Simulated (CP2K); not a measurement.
**A workflow on C2H6NSi (SMILES C=C[SiH2][NH])**

Aim: a structure relaxation (GFN1-xTB), then molecular dynamics (GFN1-xTB) of C2H6NSi. 

Program for the calculation: CP2K 2026.2.

7 further runs of the same task are left out: 3 that didn't finish, 4 set aside as unsound or not needed.

**1. The molecule**

C2H6NSi: 10 atoms, total charge 0, spin state doublet. SMILES: `C=C[SiH2][NH]`. Geometry: relaxed at GFN2-xTB. The run starts from this shape.

Bond lengths: C1–C2 1.310 Å, C2–Si3 1.940 Å, Si3–N4 1.659 Å, C1–H5 1.078 Å, C1–H6 1.082 Å, C2–H7 1.076 Å, Si3–H8 1.468 Å, Si3–H9 1.464 Å, N4–H10 1.008 Å. Some angles: C1–C2–Si3 122.6°, C2–Si3–N4 98.7°, C1–C2–H7 123.3°, Si3–C2–H7 114.1°, C2–C1–H5 122.7°, C2–C1–H6 122.0°, C2–Si3–H8 105.6°, C2–Si3–H9 103.1°, N4–Si3–H8 125.5°, N4–Si3–H9 109.6°.

**2. A geometry optimisation at GFN1-xTB (run 1)**

The input, molecule.xyz:

```xyz
10

C     -0.012800     1.627790     0.572590
C      0.555210     0.673900    -0.122270
Si    -0.383650    -0.943480    -0.638800
N      0.471150    -2.032680     0.275690
H     -1.031150     1.566810     0.920890
H      0.509230     2.542080     0.823870
H      1.579560     0.711010    -0.448820
H     -1.811840    -0.637320    -0.487180
H     -0.024650    -1.099730    -2.049830
H      0.148930    -2.408390     1.153880
```

The input, calc.inp:

```
&GLOBAL
    PROJECT_NAME calc
    RUN_TYPE GEO_OPT
    PRINT_LEVEL LOW
&END GLOBAL

&MOTION
    &GEO_OPT
        OPTIMIZER BFGS
        MAX_ITER 100
        MAX_FORCE 4.5E-04
        RMS_FORCE 3.0E-04
    &END GEO_OPT
    &PRINT
        &TRAJECTORY
            &EACH
                GEO_OPT 1
            &END EACH
        &END TRAJECTORY
        &FORCES ON
            &EACH
                GEO_OPT 1
            &END EACH
        &END FORCES
        &RESTART OFF
        &END RESTART
        &RESTART_HISTORY OFF
        &END RESTART_HISTORY
    &END PRINT
&END MOTION

&FORCE_EVAL
    METHOD QUICKSTEP
    &DFT
        MULTIPLICITY 2
        LSD T
        &QS
            METHOD XTB
            EPS_DEFAULT 1.0E-10
            &XTB
                GFN_TYPE TBLITE
                &TBLITE
                    METHOD GFN1
                &END TBLITE
                CHECK_ATOMIC_CHARGES F
            &END XTB
        &END QS
        &POISSON
            PERIODIC NONE
            POISSON_SOLVER ANALYTIC
        &END POISSON
        &SCF
            SCF_GUESS ATOMIC
            EPS_SCF 1.0E-07
            MAX_SCF 150
            ADDED_MOS 8
            &DIAGONALIZATION
                ALGORITHM STANDARD
            &END DIAGONALIZATION
            &MIXING
                METHOD DIRECT_P_MIXING
                ALPHA 0.4
            &END MIXING
        &END SCF
        &PRINT
            &MOMENTS
                PERIODIC F
                REFERENCE COM
                MAX_MOMENT 1
            &END MOMENTS
            &MULLIKEN OFF
            &END MULLIKEN
            &HIRSHFELD OFF
            &END HIRSHFELD
        &END PRINT
    &END DFT
    &SUBSYS
        &CELL
            ABC 15.4 17 15.2
            PERIODIC NONE
        &END CELL
        &TOPOLOGY
            COORD_FILE_NAME molecule.xyz
            COORD_FILE_FORMAT XYZ
            &CENTER_COORDINATES
            &END CENTER_COORDINATES
        &END TOPOLOGY
    &END SUBSYS
&END FORCE_EVAL
```

Command:

```bash
$ OMP_NUM_THREADS=1 cp2k.psmp calc.inp > calc.out
```

What it wrote:

```text
CP2K| version string:                                       CP2K version 2026.2
 CP2K| Input file name                                                  calc.inp

 GLOBAL| Basis set file name                                           BASIS_SET
 GLOBAL| Potential file name                                           POTENTIAL
 GLOBAL| Coordinate file name                                       molecule.xyz
 GLOBAL| Method name                                                        CP2K
 GLOBAL| Project name                                                       calc
 GLOBAL| Run type                                                        GEO_OPT
 GLOBAL| FFT library                                                       FFTW3
 GLOBAL| Diagonalization library                                       ScaLAPACK
 GLOBAL| Global print level                                                  LOW
 GLOBAL| Total number of message passing processes                             1
 GLOBAL| Number of threads for this process                                    1
 GLOBAL| CPU model name            Intel(R) Xeon(R) Platinum 8375C CPU @ 2.90GHz

 GENERATE|  Preliminary Number of Bonds generated:                             0
 GENERATE|  Achieved consistency in connectivity generation.

                  #####   #####        #     #   #     #       #
                 #     # #     #      #    ##### #     #   # #####  ####
                 #     # #           #       #   ###   #       #   #    #
                 #     #  #####     #        #   #  #  #   #   #   ######
                 #   # #       #   #         #   #   # #   #   #   #
                 #    #  #     #  #          #   #  #  # # #   #    #   #
                  #### #  #####  #           #   ###   ##  #   #     ###

                                   GFN1-xTB
                                 Version 0.0

 TOTAL NUMBERS AND MAXIMUM NUMBERS

  Total number of            - Atomic kinds:                                   4
                             - Atoms:                                         10
                             - Shell sets:                                    21
                             - Shells:                                        21
                             - Primitive Cartesian functions:                118
                             - Cartesian basis functions:                     34
                             - Spherical basis functions:                     33

  Maximum angular momentum of the orbital basis functions:                     2

 SCF PARAMETERS         Density guess:                                    ATOMIC
                        --------------------------------------------------------
                        max_scf:                                             150
                        max_scf_history:                                       0
                        max_diis:                                              4
                        --------------------------------------------------------
                        eps_scf:                                        1.00E-07
                        eps_scf_history:                                0.00E+00
                        eps_diis:                                       1.00E-01
                        eps_eigval:                                     1.00E-05
                        --------------------------------------------------------
                        level_shift [a.u.]:                             0.000000
                        added MOs                                        21    8
                        --------------------------------------------------------
                        Mixing method:                           DIRECT_P_MIXING
                        --------------------------------------------------------
                        Smear method:                                FERMI_DIRAC
                        Electronic temperature [K]:                        300.0
                        Electronic temperature [a.u.]:                  9.50E-04
                        Accuracy threshold:                             1.00E-06
                        --------------------------------------------------------
                        No outer SCF

 BFGS| Use rational function optimization for step estimation:                NO
 BFGS| Use model Hessian for initial guess:                                  YES
 BFGS| Restart Hessian:                                                       NO
 BFGS| Trust radius:                                                       0.472

 *******************************************************************************
 ***                     STARTING GEOMETRY OPTIMIZATION                      ***
 ***                                   BFGS                                  ***
 *******************************************************************************

 Extrapolation method: initial_guess

 Spin 1

 Number of electrons:                                                         12
 Number of occupied orbitals:                                                 12
 Number of molecular orbitals:                                                33

 Spin 2

 Number of electrons:                                                         11
 Number of occupied orbitals:                                                 11
 Number of molecular orbitals:                                                19

 Number of orbital functions:                                                 33
 Number of independent orbital functions:                                     33

 SCF WAVEFUNCTION OPTIMIZATION

[... 29 lines left out ...]
  Electrostatic energy:                                         0.01569254383755
[... 70 lines left out ...]
  Self-consistent dispersion energy:                            0.00000000000000
[... 41 lines left out ...]
 OPT| Convergence limit for RMS gradient                            0.0003000000
[... 69 lines left out ...]
 OPT| Total energy [hartree]                                      -12.4447268156
[... 75 lines left out ...]
  Total energy:                                               -12.44525985834462
[... 81 lines left out ...]
  Core Hamiltonian energy:                                    -12.61871096324882
[... 37 lines left out ...]
 OPT| RMS step size is converged                                              NO
[... 65 lines left out ...]
 TB_DIPOLE| Moment [a.u.]           0.03318336       0.27155539       0.28152013
[... 80 lines left out ...]
  Non-self consistent dispersion energy:                       -0.00311014267117
[... 41 lines left out ...]
 OPT| RMS gradient is converged                                               NO
[... 75 lines left out ...]
 OPT| Convergence limit for maximum step size                       0.0030000000
[... 65 lines left out ...]
  Total energy (extrapolated to T->0):                        -12.44678776393802
[... 80 lines left out ...]
  Repulsive potential energy:                                   0.17215143384810
[... 39 lines left out ...]
 OPT| Convergence limit for maximum gradient                        0.0004500000
[... 62 lines left out ...]
 TB_DIPOLE| Moment [Debye]          0.16297280       0.59370153       0.63849364
[... 79 lines left out ...]
  Electronic entropic energy:                                  -0.00005172320264
[... 66 lines left out ...]
  Step     Update method      Time    Convergence         Total energy    Change
[... 49 lines left out ...]
 OPT| Maximum step size is converged                                          NO
[... 66 lines left out ...]
 TB_DIPOLE| Dipole type                                             non-periodic
[... 78 lines left out ...]
  Electrostatic energy:                                         0.01477682014933
[... 39 lines left out ...]
 OPT| Maximum gradient is converged                                          YES
[... 91 lines left out ...]
  Step     Update method      Time    Convergence         Total energy    Change
[... 49 lines left out ...]
 OPT| Maximum step size is converged                                          NO
[... 66 lines left out ...]
 TB_DIPOLE| Dipole type                                             non-periodic
[... 77 lines left out ...]
  Electrostatic energy:                                         0.01468294859184
[... 39 lines left out ...]
 OPT| Maximum gradient is converged                                          YES
[... 62 lines left out ...]
 TB_DIPOLE| Derivative [a.u.]       0.00000000       0.00000000       0.00000000
[... 79 lines left out ...]
  Fermi energy:                                                -0.39847044781950
[... 77 lines left out ...]
  *** SCF run converged in     9 steps ***
[... 38 lines left out ...]
 OPT| Convergence limit for RMS step size                           0.0015000000
[... 62 lines left out ...]
 TB_DIPOLE| Ref. Point [Bohr]      14.71913326      15.30130350      14.99322560
[... 77 lines left out ...]
  Self-consistent dispersion energy:                            0.00000000000000
[... 41 lines left out ...]
 OPT| Convergence limit for RMS gradient                            0.0003000000
[... 65 lines left out ...]
 OPT| Total energy [hartree]                                      -12.4469539252
[... 73 lines left out ...]
  Total energy:                                               -12.44695484361126
[... 78 lines left out ...]
  Core Hamiltonian energy:                                    -12.62288009262983
[... 37 lines left out ...]
 OPT| RMS step size is converged                                              NO
[... 61 lines left out ...]
 TB_DIPOLE| Moment [a.u.]           0.07340366       0.20496413       0.22968484
[... 76 lines left out ...]
  Non-self consistent dispersion energy:                       -0.00309685915407
[... 41 lines left out ...]
 OPT| RMS gradient is converged                                              YES
[... 73 lines left out ...]
 OPT| Convergence limit for maximum step size                       0.0030000000
[... 61 lines left out ...]
  Total energy (extrapolated to T->0):                        -12.44692250773330
[... 1 line left out ...]
 TB_DIPOLE| Dipole type                                             non-periodic
 TB_DIPOLE| Ref. Point [Bohr]      14.72300130      15.30085969      14.99680787
 TB_DIPOLE| Moment [a.u.]           0.07238590       0.20546628       0.23034535
 TB_DIPOLE| Moment [Debye]          0.18398658       0.52224315       0.58547942
 TB_DIPOLE| Derivative [a.u.]       0.00000000       0.00000000       0.00000000

 ENERGY| Total FORCE_EVAL ( QS ) energy [hartree]            -12.446956198069342

 OPT| **************************************************************************
 OPT| Step number                                                             36
 OPT| Optimization method                                                   BFGS
 OPT| Total energy [hartree]                                      -12.4469561981
 OPT| Effective energy change [hartree]                            -0.0000000843
 OPT| Predicted energy change [hartree]                            -0.0000000585
 OPT| Scaling factor                                                0.0000000000
 OPT| Step size                                                     0.0025164338
 OPT| Trust radius                                                  0.4724315332
 OPT| Decrease in energy                                                     YES
 OPT| Used time [s]                                                        0.101
 OPT|
 OPT| Maximum step size                                             0.0025164338
 OPT| Convergence limit for maximum step size                       0.0030000000
 OPT| Maximum step size is converged                                         YES
 OPT|
 OPT| RMS step size                                                 0.0008236069
 OPT| Convergence limit for RMS step size                           0.0015000000
 OPT| RMS step size is converged                                             YES
 OPT|
 OPT| Maximum gradient                                              0.0000724129
 OPT| Convergence limit for maximum gradient                        0.0004500000
 OPT| Maximum gradient is converged                                          YES
 OPT|
 OPT| RMS gradient                                                  0.0000286132
 OPT| Convergence limit for RMS gradient                            0.0003000000
 OPT| RMS gradient is converged                                              YES
 OPT| **************************************************************************
 OPT| Estimated peak process memory after this step [MiB]                    194

 *******************************************************************************
 ***                    GEOMETRY OPTIMIZATION COMPLETED                      ***
 *******************************************************************************

 write_final_structure: Optimization converged, writing XYZ file gladly:
  calc-FINAL-1_36.xyz

 write_final_structure: Optimization converged, writing CIF file gladly:
  calc-FINAL-1_36.cif

 write_final_structure: Done!

                    Reevaluating energy at the minimum

 Extrapolation method: ASPC

 Spin 1

 Number of electrons:                                                         12
 Number of occupied orbitals:                                                 12
 Number of molecular orbitals:                                                33

 Spin 2

 Number of electrons:                                                         11
 Number of occupied orbitals:                                                 12
 Number of molecular orbitals:                                                19

 Number of orbital functions:                                                 33
 Number of independent orbital functions:                                     33

 SCF WAVEFUNCTION OPTIMIZATION

  Step     Update method      Time    Convergence         Total energy    Change
  ------------------------------------------------------------------------------
     1 TBLite/Diag 0.40E+00    0.0     0.00012049       -12.4469561981 -1.24E+01
     2 TBLite/Diag 0.40E+00    0.0     0.00000013       -12.4469561981 -1.24E-14
     3 TBLite/Diag 0.40E+00    0.0     0.00000005       -12.4469561981 -5.33E-15

  *** SCF run converged in     3 steps ***

  Core Hamiltonian energy:                                    -12.62277195527113
  Repulsive potential energy:                                   0.17298958100066
  Electrostatic energy:                                         0.01461362036026
  Self-consistent dispersion energy:                            0.00000000000000
  Non-self consistent dispersion energy:                       -0.00309682664552
  Correction for halogen bonding:                               0.00000000000000
  Electronic entropic energy:                                  -0.00006738069489
  Fermi energy:                                                -0.39860989823695

  Total energy:                                               -12.44695619806935
  Total energy (extrapolated to T->0):                        -12.44692250772190

 TB_DIPOLE| Dipole type                                             non-periodic
 TB_DIPOLE| Ref. Point [Bohr]      14.72300130      15.30085969      14.99680787
 TB_DIPOLE| Moment [a.u.]           0.07238599       0.20546592       0.23034544
 TB_DIPOLE| Moment [Debye]          0.18398680       0.52224223       0.58547966
 TB_DIPOLE| Derivative [a.u.]       0.00000000       0.00000000       0.00000000

 ENERGY| Total FORCE_EVAL ( QS ) energy [hartree]            -12.446956198069348

 MEMORY| Estimated peak process memory [MiB]                                 194

 -------------------------------------------------------------------------------
 -                                                                             -
 -                                T I M I N G                                  -
 -                                                                             -
 -------------------------------------------------------------------------------
 SUBROUTINE                       CALLS  ASD         SELF TIME        TOTAL TIME
                                MAXIMUM       AVERAGE  MAXIMUM  AVERAGE  MAXIMUM
 CP2K                                 1  1.0    0.006    0.006    3.560    3.560
 cp_geo_opt                           1  2.0    0.000    0.000    3.544    3.544
 geoopt_bfgs                          1  3.0    0.011    0.011    3.544    3.544
 cp_eval_at                          38  4.0    0.009    0.009    3.480    3.480
 qs_forces                           37  5.0    0.006    0.006    3.413    3.413
 qs_energies                         38  6.0    0.004    0.004    3.218    3.218
 scf_env_do_scf                      38  7.0    0.002    0.002    2.450    2.450
 scf_env_do_scf_inner_loop          410  8.0    0.093    0.093    2.444    2.444
 qs_scf_new_mos                     410  9.0    0.014    0.014    2.136    2.136
 cp_dbcsr_plus_fm_fm_t              970 10.8    0.019    0.019    1.228    1.228
 calculate_dm_sparse                896 10.0    0.010    0.010    1.141    1.141
 dbcsr_multiply_generic            1320 12.0    0.067    0.067    1.084    1.084
 dbcsr_complete_redistribute       4242 12.2    0.251    0.251    0.596    0.596
 copy_dbcsr_to_fm                  1953 10.6    0.026    0.026    0.590    0.590
 init_scf_run                        38  7.0    0.001    0.001    0.574    0.574
 -------------------------------------------------------------------------------

 -------------------------------------------------------------------------------
```

Wall time 5.1 s (1 thread of Intel Xeon Platinum 8375C at 2.90GHz (Ice Lake), shared host); peak memory 0.19 GiB.

Steps, from the record of the run:

```csv
step,energy from the first frame kept (eV),largest force (eV/Å)
1,0.0000,0.6551
3,-0.0621,0.4512
5,-0.0957,0.2155
7,-0.1028,0.1467
9,-0.1045,0.0927
11,-0.1052,0.0378
13,-0.1056,0.0234
15,-0.1058,0.0225
17,-0.1060,0.0391
19,-0.1065,0.0341
21,-0.1072,0.0363
23,-0.1077,0.0275
25,-0.1080,0.0212
27,-0.1081,0.0149
29,-0.1082,0.0145
31,-0.1082,0.0213
33,-0.1083,0.0069
35,-0.1083,0.0042
37,-0.1083,0.0047
```

After the run. Bond lengths: C1–C2 1.334 Å, C2–Si3 1.901 Å, Si3–N4 1.655 Å, C1–H5 1.084 Å, C1–H6 1.086 Å, C2–H7 1.091 Å, Si3–H8 1.451 Å, Si3–H9 1.447 Å, N4–H10 1.002 Å. Some angles: C1–C2–Si3 123.3°, C2–Si3–N4 102.7°, C1–C2–H7 117.6°, Si3–C2–H7 119.1°, C2–C1–H5 122.9°, C2–C1–H6 122.4°, C2–Si3–H8 108.6°, C2–Si3–H9 109.6°, N4–Si3–H8 117.2°, N4–Si3–H9 106.6°.

(Continued in part 2 of 2.)
